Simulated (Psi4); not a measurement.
# WO3 (SMILES [O]=[W](=[O])=[O]): CAM-B3LYP/def2-SVPD (core potential)

What is the energy change on altering one bond length of WO3 at CAM-B3LYP/def2-SVPD (core potential)? 

Program for the calculation: Psi4 1.11.

10 further runs of the same task are left out: 5 that didn't finish, 5 set aside as unsound or not needed.

## 1. Starting point

The species is WO3 (4 atoms), meant as a singlet with charge 0. As SMILES, `[O]=[W](=[O])=[O]`. The shape comes from GFN2-xTB, which is rough for such elements, and wasn't checked as a minimum.

Bond lengths: W1–O2 1.735 Å, W1–O3 1.734 Å, W1–O4 1.734 Å. Angles: O2–W1–O3 116.3°, O2–W1–O4 116.3°, O3–W1–O4 116.3°.

## 2. Energy and forces at CAM-B3LYP/def2-SVPD (core potential)

The input, o3w.xyz:

```xyz
4
O3W
W     -0.002290     0.001670     0.253080
O      1.701700    -0.028520    -0.070750
O     -0.825400     1.486450    -0.101670
O     -0.874010    -1.459590    -0.080670
```

The input, job.py:

```python
import psi4

psi4.set_memory(1600000000)
psi4.set_num_threads(1)
psi4.set_output_file('o3w.out', False)

with open('o3w.xyz') as f:
    atoms = ''.join(f.readlines()[2:])
geom = psi4.geometry('0 1\n' + atoms + 'symmetry c1')

psi4.set_options({
    'basis': 'def2-SVPD',
    'puream': True,
    'e_convergence': 1e-09,
    'd_convergence': 1e-08,
    'scf_type': 'pk',
    'dft_radial_points': 99,
    'dft_spherical_points': 590,
})

e_tot, wfn = psi4.gradient("CAM-B3LYP", return_wfn=True)
print('gradient / Eh bohr^-1')
print(e_tot.np.round(6))
print(f'energy = {wfn.energy():.10f} Eh')
for k, v in sorted(psi4.core.scalar_variables().items()):
    print(f'{k:45s} {v:18.10f}')
```

On the command line:

```bash
$ python job.py
```

o3w.out:

```text
Psi4 1.11 release

gradient() will perform analytic gradient computation.

   => Loading Basis Set <=

    Name: DEF2-SVPD
    Role: ORBITAL
    Keyword: BASIS

    !!!  WARNING: ECP capability is in beta. Please check occupations closely.  !!!

         ---------------------------------------------------------
                                   SCF
                              RKS Reference
                        1 Threads,   1525 MiB Core
         ---------------------------------------------------------

  ==> Geometry <==

    Molecular point group: c1
    Full point group: C1

    Geometry (in Angstrom), charge = 0, multiplicity = 1:

       Center              X                  Y                   Z               Mass
    ------------   -----------------  -----------------  -----------------  -----------------
         W           -0.000631698500     0.000459981332     0.069813028687   183.950930920000
         O            1.703358301500    -0.029730018668    -0.254016971313    15.994914619570
         O           -0.823741698500     1.485239981332    -0.284936971313    15.994914619570
         O           -0.872351698500    -1.460800018668    -0.263936971313    15.994914619570

  Running in c1 symmetry.

  Rotational constants: A =      0.22852  B =      0.22851  C =      0.12139 [cm^-1]
  Rotational constants: A =   6850.96089  B =   6850.58634  C =   3639.19306 [MHz]
  Nuclear repulsion =  137.000747574411719

  Charge       = 0
  Multiplicity = 1
  Electrons    = 38
  Nalpha       = 19
  Nbeta        = 19

  ==> Algorithm <==

  SCF Algorithm Type is PK.
  DIIS enabled.
  MOM disabled.
  Fractional occupation disabled.
  Guess Type is SAD.
  Energy threshold   = 1.00e-09
  Density threshold  = 1.00e-08
  Integral threshold = 1.00e-12

  ==> Primary Basis <==

  Basis Set: DEF2-SVPD
    Blend: DEF2-SVPD
    Number of shells: 40
    Number of basis functions: 104
    Number of Cartesian functions: 115
    Spherical Harmonics?: true
    Max angular momentum: 3

  Core potential: DEF2-SVPD
    Number of shells: 4
    Number of ECP primitives: 10
    Number of ECP core electrons: 60
    Max angular momentum: 3

  ==> DFT Potential <==

   => LibXC <=

    Version 7.1.2

   => Composite Functional: CAM-B3LYP <=

    CAM-B3LYP Hyb-GGA Exchange-Correlation Functional

    Deriv               =              1
    GGA                 =           TRUE
    Meta                =          FALSE

    Exchange Hybrid     =           TRUE
    MP2 Hybrid          =          FALSE

   => Exchange Functionals <=

    0.3500         Becke 88 [omega = 0.3300]
    0.4600   Short-range recipe for B88 functional - erf [omega = 0.3300]

   => Exact (HF) Exchange <=

    0.4600            HF,LR [omega = 0.3300]
    0.1900               HF

   => Correlation Functionals <=

    0.1900   Vosko, Wilk & Nusair (VWN5)
    0.8100   Lee, Yang & Parr

   => LibXC Density Thresholds  <==

    XC_HYB_GGA_XC_CAM_B3LYP:  1.00E-14

   => Molecular Quadrature <=

    Radial Scheme          =       TREUTLER
    Pruning Scheme         =           NONE
    Nuclear Scheme         =       TREUTLER

    Blocking Scheme        =         OCTREE
    BS radius alpha        =              1
    Pruning alpha          =              1
    Radial Points          =             99
    Spherical Points       =            590
    Total Points           =         226289
    Total Blocks           =           1744
    Max Points             =            256
    Max Functions          =            103
    Weights Tolerance      =       1.00E-15

  ==> Integral Setup <==

  Using in-core PK algorithm.
   Calculation information:
      Number of atoms:                   4
      Number of AO shells:              40
      Number of primitives:             65
      Number of atomic orbitals:       115
      Number of basis functions:       104

      Integral cutoff                 1.00e-12
      Number of threads:                 1

  Performing in-core PK
  Using 44725590 doubles for integral storage.
  We computed 318228 shell quartets total.
  Whereas there are 336610 unique shell quartets.

  Computing range-separated integrals for PK
  We computed 318228 wK shell quartets total.
  Whereas there are 336610 wK unique shell quartets.

  ==> DiskJK: Disk-Based J/K Matrices <==

    J tasked:                  Yes
    K tasked:                  Yes
    wK tasked:                 Yes
    Omega:               3.300E-01
    Memory [MiB]:              892
    Schwarz Cutoff:          1E-12

  Cached 33.4% of DFT collocation blocks in 0.188 [GiB].

  Minimum eigenvalue in the overlap matrix is 1.7881954424E-03.
  Reciprocal condition number of the overlap matrix is 2.7954368391E-04.
    Using symmetric orthogonalization.

  ==> Pre-Iterations <==

  SCF Guess: Superposition of Atomic Densities via on-the-fly atomic UHF (no occupation information).

   -------------------------
    Irrep   Nso     Nmo
   -------------------------
     A        104     104
   -------------------------
    Total     104     104
   -------------------------

  ==> Iterations <==

                        Total Energy        Delta E     RMS |[F,P]|

   @RKS iter SAD:  -291.06410013661736   -2.91064e+02   0.00000e+00
   @RKS iter   1:  -291.31883884063484   -2.54739e-01   1.59474e-02 ADIIS/DIIS
   @RKS iter   2:  -283.28886259476337    8.02998e+00   4.14657e-02 ADIIS/DIIS
   @RKS iter   3:  -292.40975578623312   -9.12089e+00   5.39090e-03 ADIIS/DIIS
   @RKS iter   4:  -292.42621003135832   -1.64542e-02   4.81869e-03 ADIIS/DIIS
   @RKS iter   5:  -292.52040300863473   -9.41930e-02   9.19518e-04 ADIIS/DIIS
   @RKS iter   6:  -292.52304301199541   -2.64000e-03   5.34989e-04 ADIIS/DIIS
   @RKS iter   7:  -292.52376303022908   -7.20018e-04   3.41728e-04 ADIIS/DIIS
   @RKS iter   8:  -292.52424990545074   -4.86875e-04   4.64113e-05 DIIS
   @RKS iter   9:  -292.52426403541801   -1.41300e-05   7.79102e-06 DIIS
   @RKS iter  10:  -292.52426527315498   -1.23774e-06   3.55416e-06 DIIS
   @RKS iter  11:  -292.52426566221175   -3.89057e-07   1.69300e-06 DIIS
   @RKS iter  12:  -292.52426574818452   -8.59728e-08   6.23063e-07 DIIS
   @RKS iter  13:  -292.52426577653193   -2.83474e-08   1.84853e-07 DIIS
   @RKS iter  14:  -292.52426577847149   -1.93955e-09   5.93303e-08 DIIS
   @RKS iter  15:  -292.52426577863883   -1.67347e-10   3.15235e-08 DIIS
   @RKS iter  16:  -292.52426577866413   -2.52953e-11   1.37865e-08 DIIS
   @RKS iter  17:  -292.52426577867044   -6.30962e-12   4.15411e-09 DIIS
  Energy and wave function converged.

  ==> Post-Iterations <==

   Electrons on quadrature grid:
      Ntotal   =   38.0000022907 ; deviation = 2.291e-06

    Orbital Energies [Eh]
    ---------------------

    Doubly Occupied:

       1A    -19.249793     2A    -19.249737     3A    -19.249677
       4A     -3.194442     5A     -1.842600     6A     -1.842507
       7A     -1.839428     8A     -1.032456     9A     -0.994674
      10A     -0.994601    11A     -0.523659    12A     -0.523621
      13A     -0.492537    14A     -0.492334    15A     -0.491282
      16A     -0.421184    17A     -0.401100    18A     -0.400184
      19A     -0.400168

    Virtual:

      20A     -0.176701    21A     -0.057262    22A     -0.057139
      23A      0.012461    24A      0.043017    25A      0.049677
      26A      0.049679    27A      0.070707    28A      0.070724
      29A      0.146503    30A      0.149551    31A      0.149556
      32A      0.165431    33A      0.165465    34A      0.176409
      35A      0.186701    36A      0.234145    37A      0.234985
      38A      0.235001    39A      0.249658    40A      0.271515
      41A      0.271532    42A      0.320881    43A      0.328166
      44A      0.328218    45A      0.400469    46A      0.400511
      47A      0.420044    48A      0.448755    49A      0.448848
      50A      0.523621    51A      0.547777    52A      0.553946
      53A      0.554011    54A      0.627651    55A      0.627720
      56A      0.678887    57A      0.682138    58A      0.682177
      59A      0.690913    60A      0.690937    61A      0.691956
      62A      0.752173    63A      0.801122    64A      0.801188
      65A      1.070364    66A      1.083436    67A      1.083503
      68A      1.112446    69A      1.161051    70A      1.168228
      71A      1.168250    72A      1.328671    73A      1.342587
      74A      1.342594    75A      1.386813    76A      1.390930
      77A      1.459953    78A      1.459956    79A      1.474583
      80A      1.474649    81A      1.532086    82A      1.579109
      83A      1.644365    84A      1.644821    85A      1.968002
      86A      1.984039    87A      1.984058    88A      2.868647
      89A      2.868695    90A      2.872664    91A      2.873808
      92A      2.873888    93A      2.874344    94A      2.904247
      95A      2.904260    96A      2.941458    97A      3.006918
      98A      3.006937    99A      3.177644   100A      3.335576
     101A      3.336085   102A      3.397598   103A     68.042529
     104A    574.751851

    Final Occupation by Irrep:
              A
    DOCC [    19 ]
    NA   [    19 ]
    NB   [    19 ]

  @RKS Final Energy:  -292.52426577867044

   => Energetics <=

    Nuclear Repulsion Energy =            137.0007475744117187
    One-Electron Energy =                -695.3731764082851896
    Two-Electron Energy =                 290.0028661845187230
    DFT Exchange-Correlation Energy =     -24.1547031293156422
    Empirical Dispersion Energy =           0.0000000000000000
    VV10 Nonlocal Energy =                  0.0000000000000000
    Total Energy =                       -292.5242657786704399

Computation Completed

Properties will be evaluated at   0.000000,   0.000000,   0.000000 [a0]

Properties computed using the SCF density matrix

 Multipole Moments:

 ------------------------------------------------------------------------------------
     Multipole            Electronic (a.u.)      Nuclear  (a.u.)        Total (a.u.)
 ------------------------------------------------------------------------------------

 L = 1.  Multiply by 2.5417464519 to convert [e a0] to [Debye]
 Dipole X            :         -0.1069626            0.0931171           -0.0138454
 Dipole Y            :          0.0774471           -0.0678047            0.0096423
 Dipole Z            :         11.7794226          -10.2909664            1.4884562
 Magnitude           :                                                    1.4885518

 ------------------------------------------------------------------------------------

	total time  =         18 seconds =       0.30 minutes

         ------------------------------------------------------------
                                   SCF GRAD
         ------------------------------------------------------------

  ==> Geometry <==

    Molecular point group: c1
    Full point group: C1

    Geometry (in Angstrom), charge = 0, multiplicity = 1:

       Center              X                  Y                   Z               Mass
    ------------   -----------------  -----------------  -----------------  -----------------
         W           -0.000631698500     0.000459981332     0.069813028687   183.950930920000
         O            1.703358301500    -0.029730018668    -0.254016971313    15.994914619570
         O           -0.823741698500     1.485239981332    -0.284936971313    15.994914619570
         O           -0.872351698500    -1.460800018668    -0.263936971313    15.994914619570

  Nuclear repulsion =  137.000747574411719

  ==> Basis Set <==

  Basis Set: DEF2-SVPD
    Blend: DEF2-SVPD
    Number of shells: 40
    Number of basis functions: 104
    Number of Cartesian functions: 115
    Spherical Harmonics?: true
    Max angular momentum: 3

  Core potential: DEF2-SVPD
    Number of shells: 4
    Number of ECP primitives: 10
    Number of ECP core electrons: 60
    Max angular momentum: 3

  ==> DirectJKGrad: Integral-Direct SCF Gradients <==

    Gradient:                    1
    J tasked:                  Yes
    K tasked:                  Yes
    wK tasked:                 Yes
    Omega:               3.300E-01
    Integrals threads:           1
    Schwarz Cutoff:          1E-12

  ==> DFT Potential <==

   => LibXC <=

    Version 7.1.2

   => Composite Functional: CAM-B3LYP <=

    CAM-B3LYP Hyb-GGA Exchange-Correlation Functional

    Deriv               =              1
    GGA                 =           TRUE
    Meta                =          FALSE

    Exchange Hybrid     =           TRUE
    MP2 Hybrid          =          FALSE

   => Exchange Functionals <=

    0.3500         Becke 88 [omega = 0.3300]
    0.4600   Short-range recipe for B88 functional - erf [omega = 0.3300]

   => Exact (HF) Exchange <=

    0.4600            HF,LR [omega = 0.3300]
    0.1900               HF

   => Correlation Functionals <=

    0.1900   Vosko, Wilk & Nusair (VWN5)
    0.8100   Lee, Yang & Parr

   => LibXC Density Thresholds  <==

    XC_HYB_GGA_XC_CAM_B3LYP:  1.00E-14

   => Molecular Quadrature <=

    Radial Scheme          =       TREUTLER
    Pruning Scheme         =           NONE
    Nuclear Scheme         =       TREUTLER

    Blocking Scheme        =         OCTREE
    BS radius alpha        =              1
    Pruning alpha          =              1
    Radial Points          =             99
    Spherical Points       =            590
    Total Points           =         226289
    Total Blocks           =           1744
    Max Points             =            256
    Max Functions          =            103
    Weights Tolerance      =       1.00E-15

  -Total Gradient:
     Atom            X                  Y                   Z
    ------   -----------------  -----------------  -----------------
       1       -0.000407130548    -0.000578182149    -0.030641752402
       2        0.007863196502    -0.000034248717     0.010174183072
       3       -0.003686048688     0.006691861325     0.010163088556
       4       -0.003740127515    -0.006085468104     0.010339572856

	total time  =         11 seconds =       0.18 minutes
```

On the terminal:

```text
gradient / Eh bohr^-1
[[-4.0700e-04 -5.7800e-04 -3.0642e-02]
 [ 7.8630e-03 -3.4000e-05  1.0174e-02]
 [-3.6860e-03  6.6920e-03  1.0163e-02]
 [-3.7400e-03 -6.0850e-03  1.0340e-02]]
energy = -292.5242657787 Eh
CURRENT ENERGY                                   -292.5242657787
CURRENT REFERENCE ENERGY                         -292.5242657787
DD SOLVATION ENERGY                                 0.0000000000
DFT FUNCTIONAL TOTAL ENERGY                      -292.5242657787
DFT TOTAL ENERGY                                 -292.5242657787
DFT VV10 ENERGY                                     0.0000000000
DFT XC ENERGY                                     -24.1547031293
GRID ELECTRONS ALPHA                               19.0000011454
GRID ELECTRONS BETA                                19.0000011454
GRID ELECTRONS TOTAL                               38.0000022907
NUCLEAR REPULSION ENERGY                          137.0007475744
ONE-ELECTRON ENERGY                              -695.3731764083
PCM POLARIZATION ENERGY                             0.0000000000
PE ENERGY                                           0.0000000000
SCF ITERATION ENERGY                             -292.5242657787
SCF ITERATIONS                                     17.0000000000
SCF TOTAL ENERGY                                 -292.5242657787
TWO-ELECTRON ENERGY                               290.0028661845
XC GRID RADIAL POINTS                              99.0000000000
XC GRID SPHERICAL POINTS                          590.0000000000
XC GRID TOTAL POINTS                           226289.0000000000
```

Wall time 30 s (1 thread of Intel Xeon Platinum 8488C (Sapphire Rapids), shared host); peak memory 0.75 GiB.

[end of part 1 of 2]
